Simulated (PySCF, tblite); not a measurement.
# C₄H₆AlFO₂: geometry, infrared bands and NMR shifts

Wanted: the infrared bands and NMR shifts of C₄H₆AlFO₂ (`[CH3][Al@@-]1([F])[O]C=CC=[O+]1`), by calculation.

Programs: tblite 0.8.0 and PySCF 2.14.0, with density-fitted response routines of our own. Each step states its level of theory. These are calculated values for one molecule in the gas phase, unless marked as measured. Atoms are numbered from 0 throughout.

## Step 1: The molecule as given

14 atoms, charge 0, multiplicity 1; geometry from: force field or distance geometry start.

Bonds of the start (Å): C0–Al1 1.98, Al1–F2 1.81, Al1–O3 1.85, O3–C4 1.38, C4–C5 1.31, C5–C6 1.45, C6–O7 1.25, O7–Al1 1.84, C0–H8 1.10, C0–H9 1.10, C0–H10 1.11, C4–H11 1.10, C5–H12 1.11, C6–H13 1.10.

## Step 2: Relaxing the molecule with GFN2-xTB

Job settings and geometry (Å):

```
{"job": {"kind": "relax", "xc": "GFN2-xTB", "basis": "xTB"}, "charge": 0, "multiplicity": 1}
C      2.492400     0.108100     0.431500
Al     0.823100    -0.054400    -0.615100
F      1.161500    -0.269700    -2.379600
O     -0.214200    -1.503500    -0.134600
C     -1.522000    -1.238500     0.220500
C     -2.096200    -0.060000     0.226000
C     -1.483000     1.207700    -0.106800
O     -0.299500     1.398800    -0.459000
H      2.432800    -0.209700     1.486500
H      3.273500    -0.508000    -0.048700
H      2.833300     1.164700     0.359000
H     -2.136700    -2.110700     0.498600
H     -3.157500    -0.032000     0.538600
H     -2.108300     2.106600    -0.039000
```

On the command line:

```console
$ OMP_NUM_THREADS=1 python probes_run.py task.json out
```

One launch serves the whole session: the jobs run in the order shown.

Log:

```text
step      E/eV     max force
  0    -698.32681    5.751
  1    -698.85616    2.733
  2    -699.02682    1.370
  3    -699.10684    0.946
  4    -699.13863    0.600
  5    -699.19564    0.501
  6    -699.21497    0.476
  7    -699.23220    0.305
  8    -699.24111    0.275
  9    -699.24720    0.184
 10    -699.25049    0.154
 11    -699.25310    0.131
 12    -699.25498    0.104
 13    -699.25670    0.131
 14    -699.25820    0.099
 15    -699.25948    0.117
 16    -699.26070    0.124
 17    -699.26209    0.150
 18    -699.26348    0.154
 19    -699.26443    0.090
 20    -699.26494    0.050
 21    -699.26531    0.056
 22    -699.26581    0.104
 23    -699.26651    0.137
 24    -699.26739    0.133
 25    -699.26828    0.094
 26    -699.26902    0.068
 27    -699.26953    0.059
 28    -699.26982    0.041
 29    -699.26998    0.025
 30    -699.27006    0.020
 31    -699.27011    0.019
 32    -699.27015    0.016
 33    -699.27019    0.019
 34    -699.27024    0.018
 35    -699.27027    0.017
 36    -699.27031    0.017
 37    -699.27035    0.019
 38    -699.27040    0.025
 39    -699.27046    0.024
 40    -699.27050    0.016
 41    -699.27053    0.012
 42    -699.27055    0.013
 43    -699.27057    0.011
 44    -699.27059    0.010
 45    -699.27060    0.010
 46    -699.27060    0.010
```

Along the way: (not every step is listed)

```csv
step,energy from step 0 (eV),largest force (eV/Å)
0,0.0000,5.7508
1,-0.5294,2.7331
2,-0.7000,1.3695
3,-0.7800,0.9462
4,-0.8118,0.5999
5,-0.8688,0.5006
6,-0.8882,0.4761
7,-0.9054,0.3054
8,-0.9143,0.2745
11,-0.9263,0.1305
14,-0.9314,0.0993
17,-0.9353,0.1497
20,-0.9381,0.0501
23,-0.9397,0.1367
26,-0.9422,0.0677
29,-0.9432,0.0248
32,-0.9433,0.0162
35,-0.9435,0.0174
38,-0.9436,0.0247
41,-0.9437,0.0119
42,-0.9437,0.0132
43,-0.9438,0.0109
44,-0.9438,0.0100
45,-0.9438,0.0098
46,-0.9438,0.0098
```

Close pairs (by a distance rule), those that changed most:

```csv
bond,before (Å),after (Å),change (Å)
Al1–F2,1.810,1.661,-0.149
O3–C4,1.381,1.262,-0.119
C4–C5,1.311,1.389,+0.078
C5–C6,1.447,1.388,-0.059
C5–H12,1.107,1.075,-0.031
C0–H10,1.113,1.091,-0.021
C0–H9,1.105,1.090,-0.014
C6–O7,1.249,1.262,+0.013
```

The end geometry stands in the next job.

## Step 3: Vibrational analysis with GFN2-xTB

Job settings and geometry (Å):

```
{"job": {"kind": "ir", "xc": "GFN2-xTB", "basis": "xTB"}, "charge": 0, "multiplicity": 1}
C      2.513016     0.105788     0.416367
Al     0.933876    -0.085806    -0.751405
F      0.910205    -0.299633    -2.398077
O     -0.247988    -1.341294    -0.115005
C     -1.462887    -1.216913     0.202169
C     -2.150363    -0.011408     0.249086
C     -1.501315     1.166767    -0.093801
O     -0.290913     1.247868    -0.442127
H      2.329732    -0.207054     1.445447
H      3.360240    -0.477155     0.054445
H      2.856848     1.140525     0.465330
H     -1.999497    -2.138265     0.464201
H     -3.185421     0.008549     0.539704
H     -2.066211     2.107558    -0.058500
```

Log:

```text
mode    cm-1     km/mol
  1     -23.4      0.14
  2      50.1      4.09
  3      96.2      0.82
  4     123.5      8.51
  5     167.3      2.97
  6     216.9     14.77
  7     246.8      1.17
  8     305.1     35.05
  9     350.5     17.68
 10     357.6     49.30
 11     449.6     18.85
 12     474.0     14.61
 13     593.9     18.17
 14     598.9     57.08
 15     658.0    230.47
 16     765.6      0.88
 17     789.3    207.72
 18     868.9      3.95
 19     877.5      8.41
 20     946.8      0.01
 21    1074.6     15.17
 22    1132.9      1.47
 23    1304.4     28.74
 24    1332.0      9.33
 25    1341.5     70.16
 26    1400.4    180.46
 27    1465.5     58.30
 28    1470.5    112.53
 29    1476.9    333.22
 30    1626.3    454.36
 31    2876.0     53.58
 32    2880.8     34.70
 33    2965.1     30.86
 34    2973.8     37.38
 35    2988.5     16.73
 36    3137.3      4.60
```

The strongest bands and the atoms that carry them (share of the mass-weighted mode):

```csv
cm⁻¹,km/mol,atoms
658,230.5,"Al1 29 %, H9 28 %, C0 27 %"
789,207.7,"Al1 51 %, F2 37 %"
1342,70.2,"H11 33 %, H13 33 %"
1400,180.5,"C6 25 %, C4 25 %, O3 12 %, O7 12 %"
1466,58.3,"H8 44 %, H9 25 %, H10 13 %"
1470,112.5,"H10 39 %, H9 21 %, C5 13 %, H8 13 %"
1477,333.2,"C5 36 %, H9 18 %, C6 12 %, C4 12 %"
1626,454.4,"C4 34 %, C6 34 %, O3 11 %, O7 10 %"
```

## Step 4: Chemical shifts: PBE0/pcSseg-1

The job, as its differences from that of step 3:

```diff
@@ -1,2 +1,2 @@
-{"job": {"kind": "ir", "xc": "GFN2-xTB", "basis": "xTB"}, "charge": 0, "multiplicity": 1}
+{"job": {"kind": "nmr", "xc": "PBE0", "basis": "pcSseg-1"}, "charge": 0, "multiplicity": 1}
 C      2.513016     0.105788     0.416367
```

With the program's defaults for keys left out, this is: GIAO PBE0/pcSseg-1 NMR shielding, non-relativistic, gas phase.

Log:

```text
coarse grid: 12952 points
cycle   1  E = -648.0378253502  dE =  1.142e+00  |g| = 1.082e+00  |ddm| = 3.433e+00
cycle   2  E = -647.6275169091  dE =  4.103e-01  |g| = 1.861e+00  |ddm| = 1.997e+00
cycle   3  E = -648.2398988847  dE = -6.124e-01  |g| = 2.324e-01  |ddm| = 1.481e+00
cycle   4  E = -648.2515793688  dE = -1.168e-02  |g| = 7.144e-02  |ddm| = 2.324e-01
cycle   5  E = -648.2524486653  dE = -8.693e-04  |g| = 2.237e-02  |ddm| = 5.385e-02
cycle   6  E = -648.2525324303  dE = -8.376e-05  |g| = 4.881e-03  |ddm| = 1.578e-02
cycle   7  E = -648.2525368509  dE = -4.421e-06  |g| = 1.208e-03  |ddm| = 4.040e-03
final grid: 122976 points
cycle   8  E = -648.3235789670  dE = -1.798e-05  |g| = 1.209e-02  |ddm| = 2.083e-02
cycle   9  E = -648.3235226546  dE =  5.631e-05  |g| = 2.096e-02  |ddm| = 2.084e-02
cycle  10  E = -648.3236064265  dE = -8.377e-05  |g| = 1.878e-03  |ddm| = 1.487e-02
cycle  11  E = -648.3236072186  dE = -7.921e-07  |g| = 2.596e-04  |ddm| = 1.639e-03
cycle  12  E = -648.3236072318  dE = -1.315e-08  |g| = 1.014e-04  |ddm| = 2.811e-04
cycle  13  E = -648.3236072333  dE = -1.505e-09  |g| = 3.147e-05  |ddm| = 6.893e-05
cycle  14  E = -648.3236072334  dE = -1.635e-10  |g| = 7.399e-06  |ddm| = 2.608e-05
converged SCF energy = -648.3236072334

GIAO shielding tensors (ppm)
atom      isotropic    diamagn.    paramagn.     s11        s22        s33       span
  0 C      202.781     252.100     -49.318    197.785    203.870    206.690      8.905
  1 Al     478.308     795.879    -317.571    409.618    432.812    592.493    182.874
  2 F      341.530     470.229    -128.699    284.570    335.224    404.797    120.226
  3 O       15.290     401.136    -385.845   -196.345   -118.622    360.839    557.184
  4 C       -3.668     245.778    -249.446   -105.775    -14.779    109.550    215.325
  5 C       76.525     263.731    -187.205    -39.671    117.665    151.581    191.252
  6 C       -3.683     245.827    -249.511   -105.808    -14.750    109.508    215.316
  7 O       16.125     401.264    -385.139   -193.671   -118.394    360.439    554.111
  8 H       32.275      31.728       0.546     27.584     29.562     39.678     12.093
  9 H       32.184      28.878       3.306     27.537     28.712     40.303     12.767
 10 H       32.182      30.146       2.036     27.469     29.079     39.998     12.529
 11 H       23.177      27.899      -4.722     19.935     24.538     25.057      5.122
 12 H       25.832      31.135      -5.303     24.487     25.751     27.259      2.772
 13 H       23.188      27.959      -4.770     19.930     24.542     25.093      5.163
```

Run time: 56 s. Hardware: 1 thread of Arm Neoverse N1, shared host; peak memory 0.78 GiB.

Shifts follow as δ = σ(reference) − σ, with reference shieldings (ppm) from runs at the same level and on the same kind of geometry: 1H TMS 31.72, 13C TMS 186.9, 19F CFCl3 170.9, 17O H2O 336.1, 27Al AlH4- 490.0. The references are single molecules in the gas phase, so shifts against H2O, NH3 or PH3 are not on the usual liquid scales. Shifts against hydride references such as AlH4− lie on their own scale. Atoms listed in one row are averaged.

```csv
atoms,environment,σ (ppm),δ (ppm)
"C4, C6",alkene carbon bearing oxygen,-3.7,190.6
C5,β carbon of an enol-ether or enamine type C=C,76.5,110.4
C0,methyl carbon bonded to Al,202.8,-15.9
"H11, H13",hydrogen on an alkene carbon bearing oxygen,23.18,8.53
H12,hydrogen on a β carbon of an enol-ether or enamine type C=C,25.83,5.88
"H8, H9, H10",hydrogen on a methyl carbon bonded to Al,32.21,-0.50
Al1,"aluminium bonded to C, F, 2 O, in a 6-membered ring",478.3,11.7
F2,fluorine bonded to Al,341.5,-170.6
"O3, O7","oxygen bonded to C, Al, in a 6-membered ring",15.7,320.4
```

Charges from the same density, by scheme (e):

```csv
atoms,Mulliken,IAO,Hirshfeld,ESP fit
C0,-0.72,-0.83,-0.28,-0.98
Al1,1.26,1.30,0.56,1.33
F2,-0.52,-0.58,-0.33,-0.52
"O3, O7",-0.57,-0.47,-0.19,-0.61
"C4, C6",0.36,0.23,0.13,0.62
C5,-0.35,-0.34,-0.11,-0.81
```

Mayer bond orders: C0–Al1 0.88, Al1–F2 0.87, Al1–O3 0.50, O3–C4 1.38, C4–C5 1.38, C5–C6 1.38, C6–O7 1.38, O7–Al1 0.50.

Ring of atoms Al1, O3, C4, C5, C6, O7: NICS(0) 2.2, NICS(1) -1.1, NICS(1)zz 1.1 ppm.

Orbitals, density, ELF and potential are computed afterwards from the orbital file.

Frontier orbitals at PBE0/pcSseg-1, with the share of their density that lies nearest to each atom:

```csv
orbital,energy (eV),lies on
HOMO,-7.85,"C5 33 %; O3, O7 about 15 % each; C0 8 %"
LUMO,-2.41,"C4, C6 about 28 % each; O3, O7 about 14 % each"
```

ELF in a plane through or near 8 of the atoms.

Values, 10 rows by 14 columns:
```
0.00 0.00 0.00 0.00 0.00 0.00 0.00 0.00 0.00 0.00 0.00 0.00 0.00 0.00
0.00 0.00 0.00 0.00 0.00 0.00 0.00 0.00 0.00 0.03 0.00 0.00 0.00 0.00
0.00 0.00 0.00 0.00 0.01 0.00 0.10 0.20 0.18 1.00 0.94 0.00 0.00 0.00
0.00 0.00 0.09 0.97 0.89 0.02 0.38 0.80 0.50 0.97 0.27 0.00 0.00 0.00
0.00 0.00 0.09 0.89 0.90 0.62 0.24 0.72 0.45 0.84 0.45 0.69 0.01 0.00
0.00 0.01 0.81 0.96 0.11 0.91 0.08 0.14 0.34 0.32 0.95 0.98 0.06 0.00
0.00 0.00 0.81 0.95 0.28 0.21 0.33 0.78 0.23 0.60 0.04 0.03 0.00 0.00
0.00 0.00 0.00 0.01 0.01 0.00 0.30 0.61 0.34 1.00 0.95 0.00 0.00 0.00
0.00 0.00 0.00 0.00 0.00 0.00 0.00 0.00 0.02 0.79 0.16 0.00 0.00 0.00
0.00 0.00 0.00 0.00 0.00 0.00 0.00 0.00 0.00 0.00 0.00 0.00 0.00 0.00
```
The map spans 11.9 Å across and 9.5 Å up, centred on the molecule. Atoms in the plane (x, y in Å): C0 (-2.5, 0.0), C4 (1.5, -1.2), C5 (2.2, 0.0), C6 (1.5, 1.2), H9 (-3.3, -0.6), H11 (2.0, -2.1), H12 (3.2, 0.0), H13 (2.0, 2.1).

On the surface of density 0.002 e/bohr³ the electrostatic potential runs from -1.84 V near F2 to 1.49 V near Al1.

## Step 5: Summary of results

| quantity | value |
| --- | --- |
| strongest single infrared mode (GFN2-xTB) | 1626 cm⁻¹, 454 km/mol |
| zero-point energy (GFN2-xTB) | 57.7 kcal/mol |
| 13C shifts against TMS (PBE0/pcSseg-1) | 190.6, 110.4, -15.9 ppm |
| 1H shifts against TMS (PBE0/pcSseg-1) | 8.53, 5.88, -0.50 ppm |
| 27Al shifts against AlH4- (PBE0/pcSseg-1) | 11.7 ppm |
| 19F shifts against CFCl3 (PBE0/pcSseg-1) | -170.6 ppm |
| 17O shifts against H2O (PBE0/pcSseg-1) | 320.4 ppm |
| surface potential, least and greatest | -1.84 V and 1.49 V |

In words: The optimisation took 46 steps and gained 0.944 eV; among the bonded pairs, Al1–F2 changed most, from 1.810 to 1.661 Å. The lowest mode is imaginary (23i cm⁻¹), so the xTB geometry is not a minimum. The strongest single mode, at 1626 cm⁻¹, is carried by C4, C6, O3, O7. GFN2-xTB is a fitted tight-binding method: band positions and strengths are rough. Its intensities can rank the bands wrongly. At PBE0/pcSseg-1: The widest tensor belongs to O3, O7: span 556 ppm, with a paramagnetic part of -385 ppm. By nearest atom (PBE0/pcSseg-1), the HOMO sits on C5 33 %; O3, O7 about 15 % each and the LUMO on C4, C6 about 28 % each; O3, O7 about 14 % each.
